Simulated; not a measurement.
# CO: a trial structure relaxed, part 2 of 2

Where does CO go from the start given, tenorite type (C2/c, No. 15)?

DFT r2SCAN, scalar-relativistic, plane waves, PAW. The steps go on from the part before.

**4. The relaxation**

Contents of input.yaml:

```yaml
crystal:
  lattice:
    - [2.4158071809, 0.0, 0.0]
    - [0.0, 2.4158071809, 0.0]
    - [0.0, 0.0, 4.8374454468]
  atoms:
    - { symbol: C, position: [0.0, 0.5, 0.0] }
    - { symbol: C, position: [0.5, 0.0, 0.5] }
    - { symbol: O, position: [0.5, 0.5, 0.25] }
    - { symbol: O, position: [0.5, 0.5, 0.75] }
basis:
  ecutwfc: 500
kpoints:
  mp_grid: { grid: [18, 18, 10] }
hamiltonian:
  xc: r2scan
scf:
  occupations: { method: gaussian, width: 0.1 }
output:
  forces: true
  stress: true
  eigenvalues: true
relax:
  adjacent_minimum: "off"
  f_tol: 0.01
  max_steps: 80
  cell: { stress_tol: 0.05 }
```

On the command line:

```sh
dft run input.yaml --threads 1 --pin off --max-ram 2560MiB --backend cpu --events-out ev --progress --plain --runs-dir out
```

The log of the run:

```text
Warning: RAYON_NUM_THREADS=1 ignored (pool sized by the plan → 1); use --threads N
Engine: dft, aarch64-unknown-linux-gnu
Pseudopotentials: kind: paw
Pseudopotential: C, paw, valence charge 4, recommended cutoff 500 eV (meta_gga), C.paw
Pseudopotential: O, paw, valence charge 6, recommended cutoff 500 eV (meta_gga), O.paw
Functional definition: r2SCAN
  parameter k0 = 0.174
  parameter k1 = 0.065
  parameter a1 = 4.9479
  exchange = r2scan_x(k0 = k0, k1 = k1, a1 = a1)
  correlation = r2scan_c
Crystal: 4 atoms, lattice volume = 28.232 Å³
Basis set: ecut = 500 eV, 733 PW (Γ), exchange–correlation on 72×72×144 points (64 copies of the dense FFT grid, shifted against one another)
Bands: 14, of which v1, the nominal top of the filled ones, is band 10 counted from 1 (9 counted from 0)
Symmetry: 16 space group operations
Space group: P42/mmc (ITA 131), of the structure as read, at distance tolerance 3.0e-5 Å
k-points: 330 of 3240
Non-local potential: C, projectors of the file, l = 0: 2, l = 1: 2, l = 2: 1
Non-local potential: O, projectors of the file, l = 0: 2, l = 1: 2, l = 2: 1
PAW form: soft (Blöchl's): semilocal exchange-correlation on the pseudo side does not see the compensation charge
PAW frozen core: C, regenerated for the run's functional (the file was generated under x = pbe(κ = 0.804, μ = 0.2195149727645171), c = pbe(β = 0.06672455060314922))
PAW frozen core: O, regenerated for the run's functional (the file was generated under x = pbe(κ = 0.804, μ = 0.2195149727645171), c = pbe(β = 0.06672455060314922))
PAW one-centre angular grid: C, 302 points (default); XC on 239 of its mesh's 2573 points in the sphere
PAW one-centre angular grid: O, 302 points (default); XC on 160 Gauss nodes
Initial density: superposition of atomic densities (neutral atoms: chi_scale 0, normalization atom), corrected by the library's trained network
Initial wavefunctions: pseudopotential atomic-orbital guess
Functional: x = r2scan, c = r2scan; τ floored in thin density (d = 2e-4 eV/Å³)
SCF iter   1: F=—  HF=-1626.358480 eV  |F-HF|=—  |Δ(HF+E_count)|=         —  Δρ=1.38e-2  dr2=4.32e-2  dr2_τ=1.07e-1  ethr=1.77e-3  ⟨swp⟩=4.4  Hψ=21339  notcnv=0
preconditioner: auto → none  [metal: Δε(μ)=0.003 eV  Ē_g=14.381 eV  σ=0.100 eV  W_gap=0.02  n_scr=2 (ndim 8)  ℏωp=31.3 eV  f_vac=0.000  D(μ)=1.45/eV (n_scr^D=16)  sad-step TF]
SCF iter   2: F=—  HF=-1626.431570 eV  |F-HF|=—  |Δ(HF+E_count)|=   7.31e-2  Δρ=6.05e-3  dr2=5.06e-3  dr2_τ=1.03e-3  ethr=2.16e-4  ⟨swp⟩=3.0  Hψ=11833  notcnv=0  defer=9
SCF iter   3: F=—  HF=-1626.431192 eV  |F-HF|=—  |Δ(HF+E_count)|=   3.78e-4  Δρ=2.33e-3  dr2=1.27e-3  dr2_τ=1.54e-4  ethr=2.53e-5  ⟨swp⟩=2.7  Hψ=8159  notcnv=0  defer=9
SCF iter   4: F=—  HF=-1626.431048 eV  |F-HF|=—  |Δ(HF+E_count)|=   1.45e-4  Δρ=5.38e-4  dr2=5.27e-5  dr2_τ=6.75e-6  ethr=6.33e-6  ⟨swp⟩=2.1  Hψ=7006  notcnv=0  defer=9
SCF iter   5: F=—  HF=-1626.431059 eV  |F-HF|=—  |Δ(HF+E_count)|=   1.13e-5  Δρ=9.97e-5  dr2=1.21e-6  dr2_τ=1.49e-7  ethr=2.64e-7  ⟨swp⟩=2.2  Hψ=7362  notcnv=0  defer=9
SCF iter   6: F=—  HF=-1626.431061 eV  |F-HF|=—  |Δ(HF+E_count)|=   1.76e-6  Δρ=3.50e-5  dr2=2.25e-7  dr2_τ=1.37e-8  ethr=5.00e-10  ⟨swp⟩=6.0  Hψ=22476  notcnv=0
SCF iter   7: F=-1626.431061 eV  HF=-1626.431061 eV  |F-HF|=1.77e-9  |Δ(HF+E_count)|=   1.45e-8  Δρ=4.08e-6  dr2=3.52e-9  dr2_τ=3.84e-10  ethr=5.00e-10  ⟨swp⟩=4.0  Hψ=15344  notcnv=0
SCF 1 converged in 7 iterations: F = -1626.431061 eV  dr2 = 3.52e-9
relax step   1: F+E_penalty+E_count = -1626.43106079 eV  Δ(F+E_penalty+E_count) = +0.000e0 eV  max|allowed force component| = 1.804e-16 eV/Å  Δτ_max = 0.0000 Å  P = -2.090 GPa  Ω = 28.232 Å³  (7 SCF iters, dr2 threshold 1.00e-7 eV, accepted)
Crystal: 4 atoms, lattice volume = 28.145 Å³
Initial density: handed on by an earlier stage of this run
Initial wavefunctions: those handed on with the density
iter 1 solved again at ethr=1.27e-6 eV; its pass at ethr=3.10e-3 eV (dr2=2.53e-4 eV) is discarded
SCF iter   1: F=—  HF=-1626.433163 eV  |F-HF|=—  |Δ(HF+E_count)|=         —  Δρ=1.27e-3  dr2=2.51e-4  dr2_τ=3.21e-4  ethr=1.27e-6  ⟨swp⟩=2.2  Hψ=30936  notcnv=0
preconditioner: auto → none  [metal: Δε(μ)=0.011 eV  Ē_g=14.333 eV  σ=0.100 eV  W_gap=0.06  n_scr=2 (ndim 8)  ℏωp=31.3 eV  f_vac=0.000  D(μ)=1.48/eV (n_scr^D=16)]
SCF iter   2: F=—  HF=-1626.433421 eV  |F-HF|=—  |Δ(HF+E_count)|=   2.58e-4  Δρ=9.16e-4  dr2=1.26e-4  dr2_τ=2.02e-5  ethr=1.25e-6  ⟨swp⟩=2.0  Hψ=7284  notcnv=0
SCF iter   3: F=—  HF=-1626.433405 eV  |F-HF|=—  |Δ(HF+E_count)|=   1.61e-5  Δρ=4.24e-4  dr2=2.78e-5  dr2_τ=4.37e-6  ethr=6.29e-7  ⟨swp⟩=2.2  Hψ=7273  notcnv=0
SCF iter   4: F=—  HF=-1626.433404 eV  |F-HF|=—  |Δ(HF+E_count)|=   8.52e-7  Δρ=1.85e-4  dr2=5.11e-6  dr2_τ=1.65e-7  ethr=1.39e-7  ⟨swp⟩=1.0  Hψ=4652  notcnv=0
SCF iter   5: F=-1626.433404 eV  HF=-1626.433404 eV  |F-HF|=2.04e-7  |Δ(HF+E_count)|=   3.24e-7  Δρ=4.34e-5  dr2=3.44e-7  dr2_τ=1.12e-8  ethr=2.00e-9  ⟨swp⟩=3.1  Hψ=18323  notcnv=0
SCF 2 converged in 5 iterations: F = -1626.433404 eV  dr2 = 3.44e-7
relax step   2: F+E_penalty+E_count = -1626.43340353 eV  Δ(F+E_penalty+E_count) = -2.343e-3 eV  max|allowed force component| = 3.608e-16 eV/Å  Δτ_max = 0.0000 Å  P = -1.434 GPa  Ω = 28.145 Å³  energy of the carried Pulay correction = +6.523e-5 eV  (5 SCF iters, dr2 threshold 4.00e-7 eV, accepted)
Crystal: 4 atoms, lattice volume = 27.905 Å³
iter 1 solved again at ethr=1.72e-6 eV; its pass at ethr=3.10e-3 eV (dr2=3.44e-4 eV) is discarded
SCF iter   1: F=—  HF=-1626.433534 eV  |F-HF|=—  |Δ(HF+E_count)|=         —  Δρ=1.25e-3  dr2=3.03e-4  dr2_τ=1.14e-3  ethr=1.72e-6  ⟨swp⟩=2.0  Hψ=30138  notcnv=0
preconditioner: auto → none  [metal: Δε(μ)=0.011 eV  Ē_g=14.445 eV  σ=0.100 eV  W_gap=0.06  n_scr=2 (ndim 8)  ℏωp=31.4 eV  f_vac=0.000  D(μ)=1.47/eV (n_scr^D=16)]
SCF iter   2: F=—  HF=-1626.434783 eV  |F-HF|=—  |Δ(HF+E_count)|=   1.25e-3  Δρ=8.51e-4  dr2=1.16e-4  dr2_τ=1.11e-5  ethr=1.51e-6  ⟨swp⟩=2.0  Hψ=7880  notcnv=0
SCF iter   3: F=—  HF=-1626.434793 eV  |F-HF|=—  |Δ(HF+E_count)|=   1.02e-5  Δρ=5.91e-4  dr2=8.08e-5  dr2_τ=1.13e-5  ethr=5.82e-7  ⟨swp⟩=2.1  Hψ=7388  notcnv=0
SCF iter   4: F=—  HF=-1626.434779 eV  |F-HF|=—  |Δ(HF+E_count)|=   1.44e-5  Δρ=9.09e-5  dr2=9.25e-7  dr2_τ=1.10e-7  ethr=4.04e-7  ⟨swp⟩=2.4  Hψ=6511  notcnv=0
SCF iter   5: F=-1626.434778 eV  HF=-1626.434779 eV  |F-HF|=1.81e-7  |Δ(HF+E_count)|=   9.32e-8  Δρ=3.96e-5  dr2=3.06e-7  dr2_τ=2.62e-8  ethr=2.00e-9  ⟨swp⟩=5.5  Hψ=21111  notcnv=0
SCF 3 converged in 5 iterations: F = -1626.434778 eV  dr2 = 3.06e-7
relax step   3: F+E_penalty+E_count = -1626.43477850 eV  Δ(F+E_penalty+E_count) = -1.375e-3 eV  max|allowed force component| = 1.943e-16 eV/Å  Δτ_max = 0.0000 Å  P = -0.042 GPa  Ω = 27.905 Å³  energy of the carried Pulay correction = +2.335e-4 eV  (5 SCF iters, dr2 threshold 4.00e-7 eV, accepted)
Crystal: 4 atoms, lattice volume = 27.896 Å³
iter 1 solved again at ethr=5.28e-9 eV; its pass at ethr=3.10e-3 eV (dr2=1.06e-6 eV) is discarded
SCF iter   1: F=—  HF=-1626.434784 eV  |F-HF|=—  |Δ(HF+E_count)|=         —  Δρ=8.18e-5  dr2=1.06e-6  dr2_τ=1.79e-6  ethr=5.28e-9  ⟨swp⟩=2.2  Hψ=29437  notcnv=0
preconditioner: auto → none  [metal: Δε(μ)=0.012 eV  Ē_g=14.449 eV  σ=0.100 eV  W_gap=0.07  n_scr=2 (ndim 8)  ℏωp=31.4 eV  f_vac=0.000  D(μ)=1.46/eV (n_scr^D=16)]
SCF iter   2: F=—  HF=-1626.434787 eV  |F-HF|=—  |Δ(HF+E_count)|=   2.06e-6  Δρ=4.81e-5  dr2=4.60e-7  dr2_τ=8.52e-8  ethr=5.28e-9  ⟨swp⟩=2.0  Hψ=7565  notcnv=0
SCF iter   3: F=—  HF=-1626.434786 eV  |F-HF|=—  |Δ(HF+E_count)|=   4.72e-8  Δρ=2.52e-5  dr2=9.15e-8  dr2_τ=1.19e-8  ethr=2.30e-9  ⟨swp⟩=2.3  Hψ=7201  notcnv=0
SCF iter   4: F=-1626.434786 eV  HF=-1626.434786 eV  |F-HF|=4.54e-10  |Δ(HF+E_count)|=   8.45e-9  Δρ=7.72e-6  dr2=7.63e-9  dr2_τ=4.74e-10  ethr=5.34e-11  ⟨swp⟩=3.0  Hψ=18924  notcnv=0
SCF 4 converged in 4 iterations: F = -1626.434786 eV  dr2 = 7.63e-9
relax step   4: F+E_penalty+E_count = -1626.43478648 eV  Δ(F+E_penalty+E_count) = -7.983e-6 eV  max|allowed force component| = 1.752e-16 eV/Å  Δτ_max = 0.0000 Å  P = +0.000 GPa  Ω = 27.896 Å³  energy of the carried Pulay correction = +2.394e-4 eV  (4 SCF iters, dr2 threshold 1.07e-8 eV, accepted)
Initial wavefunctions: pseudopotential atomic-orbital guess (no wavefunctions were taken with the density)
iter 1 solved again at ethr=2.26e-8 eV; its pass at ethr=3.10e-3 eV (dr2=4.53e-6 eV) is discarded
SCF iter   1: F=—  HF=-1626.434540 eV  |F-HF|=—  |Δ(HF+E_count)|=         —  Δρ=4.79e-5  dr2=6.46e-8  dr2_τ=2.51e-7  ethr=2.26e-8  ⟨swp⟩=3.1  Hψ=35242  notcnv=0
preconditioner: auto → none  [metal: Δε(μ)=0.012 eV  Ē_g=14.448 eV  σ=0.100 eV  W_gap=0.07  n_scr=2 (ndim 8)  ℏωp=31.4 eV  f_vac=0.000  D(μ)=1.46/eV (n_scr^D=16)]
SCF iter   2: F=—  HF=-1626.434540 eV  |F-HF|=—  |Δ(HF+E_count)|=   9.72e-8  Δρ=2.40e-5  dr2=1.87e-8  dr2_τ=1.56e-8  ethr=3.23e-10  ⟨swp⟩=2.8  Hψ=8224  notcnv=0
SCF iter   3: F=—  HF=-1626.434540 eV  |F-HF|=—  |Δ(HF+E_count)|=   3.75e-8  Δρ=1.22e-5  dr2=3.05e-8  dr2_τ=4.54e-9  ethr=9.34e-11  ⟨swp⟩=2.0  Hψ=7929  notcnv=0
SCF iter   4: F=—  HF=-1626.434540 eV  |F-HF|=—  |Δ(HF+E_count)|=   5.39e-9  Δρ=1.15e-6  dr2=8.60e-11  dr2_τ=4.12e-11  ethr=9.34e-11  ⟨swp⟩=2.1  Hψ=7225  notcnv=0
SCF iter   5: F=-1626.434540 eV  HF=-1626.434540 eV  |F-HF|=1.59e-12  |Δ(HF+E_count)|=  1.45e-10  Δρ=3.13e-7  dr2=8.37e-12  dr2_τ=2.85e-12  ethr=1.00e-12  ⟨swp⟩=4.1  Hψ=15792  notcnv=0
SCF 5 converged in 5 iterations: F = -1626.434540 eV  dr2 = 8.37e-12
relax step   5: F+E_penalty+E_count = -1626.43453989 eV  Δ(F+E_penalty+E_count) = +2.466e-4 eV  max|allowed force component| = 1.752e-16 eV/Å  Δτ_max = 0.0000 Å  P = +0.006 GPa  Ω = 27.896 Å³  stress off target by 6.70e-3 GPa  SCF on the basis re-selected at this cell (its energy is not comparable with the rows above)  (5 SCF iters)
basis re-selected at this cell: Δ(F+E_penalty+E_count) = +2.466e-4 eV, ΔP = +0.006 GPa vs the last step (what re-selecting the basis moved, of the pressure what is left beyond the Pulay correction that the steps carried, after the strain that the cell walked since its last selection, with what the two solves' SCF thresholds leave and, on support functions, any second-order correction that the steps lacked; it is no measure of the basis error at this ecutwfc). This SCF's stress stands 6.70e-3 GPa from its target on what of the cell is left free (relax.cell.stress_tol is 5.00e-2 GPa) and its largest allowed force component is 1.75e-16 eV/Å (relax.f_tol is 1.00e-2 eV/Å): within both
SCF converged after 5 iterations
Free energy (F): -1626.434540 eV
Harris-Foulkes:  -1626.434540 eV  (|F-HF|=1.59e-12)
Internal energy: -1626.427238 eV  (E = F + TS)
E sigma→0 (E₀):  -1626.430889 eV
Entropy (-TS):   -0.007302 eV (-1.826 meV/atom)
Fermi energy:    10.287518 eV
--- Per-component energies (eV) ---
  E_band       = -6.386531
  E_kinetic    = 509.020962
  E_local      = -691.216629  (includes V_loc(G=0)·N_el)
  E_nonlocal   = 148.472075
  E_hartree    = 210.464555
  E_xc         = -234.826416
  E_vxc        = -334.043457  (∫ρ·V_xc dr)
  E_paw        = -516.152597  (= ΣΔE_a)
  E_vpaw       = -80.167314  (= ΣTr[D̂ρ^β])
  E_aug_tail   = 0.001798  (compensation charges beyond the density's cutoff)
  E_vtau       = 20.616864  (kinetic-family band-sum trace: ∫τ·v_τ [+ j·A + Jᵃ·Aᵃ] dr)
  E_ewald      = -1052.077557
  E_core_change = -0.113429  (= ΣΔE_core)
  E_smearing   = -0.007302  (= −TS)
  E_closure    = 0.000000  (closes the sum)
  Σ components = -1626.434540   (vs F -1626.434540, Δ=0.00e0)
--- Forces (eV/Å), atoms counted from 1 ---
  atom   1  C     -0.00000000     0.00000000     0.00000000
  atom   2  C      0.00000000    -0.00000000     0.00000000
  atom   3  O      0.00000000     0.00000000    -0.00000000
  atom   4  O     -0.00000000    -0.00000000     0.00000000
  max |Σ_I F_I| component: 6.94e-18 eV/Å
--- Stress (GPa, compression-positive) ---
        0.005825      -0.000000      -0.000000
       -0.000000       0.005825       0.000000
       -0.000000       0.000000       0.006704
  P = ⅓ Tr σ = 0.0061 GPa (0.061 kbar)
--- Band table (eV; the first three rows and the last of 330) ---
  k-point 0: bands = ["-15.8221", "-13.2532", "-6.2803", "2.7182", "3.9007", "3.9007", "4.8374", "6.4293", "6.4293", "12.1168", "12.8169", "12.8169", "14.1279", "16.4845"]
  k-point 1: bands = ["-15.7789", "-13.3559", "-6.0929", "2.1198", "3.9344", "3.9344", "5.3807", "6.3519", "6.3519", "11.9021", "12.9378", "12.9378", "14.2846", "16.4497"]
  k-point 2: bands = ["-15.6506", "-13.6306", "-5.5651", "0.9944", "4.0317", "4.0317", "6.1455", "6.1455", "6.3469", "11.3864", "13.2710", "13.2710", "14.6268", "16.3472"]
  k-point 329: bands = ["-11.4630", "-11.4630", "-1.9791", "-1.9791", "0.5759", "0.5759", "1.8424", "1.8424", "6.7706", "6.7706", "10.8640", "10.8640", "16.1619", "16.1619"]
--- Relaxed structure (4 steps of the walk, 4 accepted, 1 SCFs on fresh bases) ---
  F+E_penalty+E_count = -1626.43453989 eV   max|allowed force component| = 1.752e-16 eV/Å   (the final SCF, on the basis selected at the relaxed cell)
  cell:  # Å, volume = 27.8961 Å³
    - [2.411436953398619, 3.0941942566859226e-33, 2.884094646664039e-33]
    - [3.0941942566859226e-33, 2.411436953398619, -6.159738566550679e-34]
    - [6.081118942383803e-33, -1.2334345024646393e-33, 4.797241227413699]
  atoms:
    - { symbol: C, position: [6.48259510808649e-34, 0.5, 7.775967634156102e-37] }
    - { symbol: C, position: [0.5, 3.710206880700175e-36, 0.5] }
    - { symbol: O, position: [0.5, 0.5, 0.25] }
    - { symbol: O, position: [0.5, 0.5, 0.75] }
```

It took 91 s on 1 thread of Arm Neoverse V1, shared host; peak memory 0.47 GiB.

Relaxation path:

| step | E - E(step 1) (eV/cell) | largest force component (eV/Å) | pressure (GPa) | volume (Å³) |
| --- | --- | --- | --- | --- |
| 1 | 0.0000 | 0.0000 | -2.09 | 28.23 |
| 2 | -0.0023 | 0.0000 | -1.43 | 28.14 |
| 3 | -0.0037 | 0.0000 | -0.04 | 27.90 |
| 4 | -0.0037 | 0.0000 | 0.00 | 27.90 |
| 5 | -0.0035 | 0.0000 | 0.01 | 27.90 |

Step 1 is the start. Step 5 repeats the geometry before it on a plane-wave basis chosen anew for that cell, so its energy need not be comparable with the rows above.

|  | before | after | change |
| --- | --- | --- | --- |
| a (Å) | 2.416 | 2.411 | -0.2 % |
| b (Å) | 2.416 | 2.411 | -0.2 % |
| c (Å) | 4.837 | 4.797 | -0.8 % |
| volume (Å³/atom) | 7.06 | 6.97 | -1.2 % |
| shortest distance (Å) | 1.709 | 1.701 | -0.5 % |
| space group (0.01 Å) | P4_2/mmc | P4_2/mmc | same |

The run keeps the 16 symmetry operations of the start, so it could not have lowered the symmetry.

**5. Variant: mp_grid.grid [6, 6, 3], lower_state_search light**

Contents of input.yaml:

```yaml
crystal:
  lattice:
    - [2.4114369534, 0.0, 0.0]
    - [0.0, 2.4114369534, 0.0]
    - [0.0, 0.0, 4.7972412274]
  atoms:
    - { symbol: C, position: [0.0, 0.5, 0.0] }
    - { symbol: C, position: [0.5, 0.0, 0.5] }
    - { symbol: O, position: [0.5, 0.5, 0.25] }
    - { symbol: O, position: [0.5, 0.5, 0.75] }
basis:
  ecutwfc: 500
kpoints:
  mp_grid: { grid: [6, 6, 3] }
hamiltonian:
  xc: r2scan
scf:
  occupations: { method: gaussian, width: 0.1 }
  lower_state_search: light
output:
  forces: true
  eigenvalues: true
  stress: true
```

On the command line:

```sh
dft run input.yaml --threads 1 --pin off --max-ram 2560MiB --backend cpu --events-out ev --progress --plain --runs-dir out
```

The log of the run, cut to the lines that bear on the results:

```text
Warning: RAYON_NUM_THREADS=1 ignored (pool sized by the plan → 1); use --threads N
[...]
Pseudopotentials: kind: paw
Pseudopotential: C, paw, valence charge 4, recommended cutoff 500 eV (meta_gga), C.paw
Pseudopotential: O, paw, valence charge 6, recommended cutoff 500 eV (meta_gga), O.paw
Functional definition: r2SCAN
[...]
Crystal: 4 atoms, lattice volume = 27.896 Å³
Basis set: ecut = 500 eV, 733 PW (Γ), exchange–correlation on 72×72×144 points (64 copies of the dense FFT grid, shifted against one another)
Bands: 14, of which v1, the nominal top of the filled ones, is band 10 counted from 1 (9 counted from 0)
Symmetry: 16 space group operations
Space group: P42/mmc (ITA 131), of the structure as read, at distance tolerance 3.0e-5 Å
k-points: 20 of 108
[...]
SCF iter   1: F=—  HF=-1626.329046 eV  |F-HF|=—  |Δ(HF+E_count)|=         —  Δρ=1.78e-2  dr2=7.46e-2  dr2_τ=1.22e-1  ethr=1.77e-3  ⟨swp⟩=4.5  Hψ=1306  notcnv=0
[...]
SCF iter   6: F=-1626.398552 eV  HF=-1626.398552 eV  |F-HF|=1.18e-8  |Δ(HF+E_count)|=   2.89e-6  Δρ=2.00e-5  dr2=6.65e-8  dr2_τ=5.48e-9  ethr=5.00e-10  ⟨swp⟩=3.8  Hψ=1226  notcnv=0
[...]
SCF converged after 6 iterations
Free energy (F): -1626.398552 eV
[...]
E sigma→0 (E₀):  -1626.395628 eV
Entropy (-TS):   -0.005848 eV (-1.462 meV/atom)
Fermi energy:    10.328902 eV
[...]
--- Forces (eV/Å), atoms counted from 1 ---
  atom   1  C      0.00000000     0.00000000     0.00000000
  atom   2  C     -0.00000000    -0.00000000     0.00000000
  atom   3  O      0.00000000     0.00000000     0.00000000
  atom   4  O      0.00000000     0.00000000    -0.00000000
[...]
--- Stress (GPa, compression-positive) ---
       -0.946772       0.000000       0.000000
        0.000000      -0.946772       0.000000
        0.000000       0.000000       3.023727
  P = ⅓ Tr σ = 0.3767 GPa (3.767 kbar)
--- Band table (eV; the first three rows and the last of 20) ---
  k-point 0: bands = ["-15.7891", "-13.2092", "-6.2746", "2.7495", "3.9348", "3.9348", "4.8411", "6.4835", "6.4835", "12.1424", "12.7963", "12.7963", "14.1259", "16.4900"]
[...]
```

It took 1.9 s on 1 thread of Arm Neoverse V1, shared host; peak memory 0.3 GiB.

```
    run     ending  energy change  pressure (GPa)  gap (eV)  force (eV/Å)  cycles   time
 step 4  converged              0             0.0      0.00          0.00       -   91 s
variant  converged  +9.0 meV/atom             0.4      0.00          0.00       6  1.9 s
```


**6. Results**

This closing draws on all 2 parts. Changes of volume or cell count from the first structure of part 1.

Formation energies count from the elements, computed with the same settings in runs not shown here.

| quantity | value |
| --- | --- |
| cell | a = 2.411 Å, b = 2.411 Å, c = 4.797 Å, α = 90.00°, β = 90.00°, γ = 90.00° |
| space group | P4_2/mmc (No. 131) |
| volume | 6.97 Å³/atom |
| gap on the mesh | none (metal) |
| formation energy from the elements | +2.218 eV/atom |

In words: The structure ended in another space group than at the start: C2/c to P4_2/mmc. The formation energy of +2.22 eV/atom is positive, so the elements lie lower than this structure; another structure of the compound can lie lower. Spin polarisation is off in the runs that give these values; a magnetic solution could lie lower.
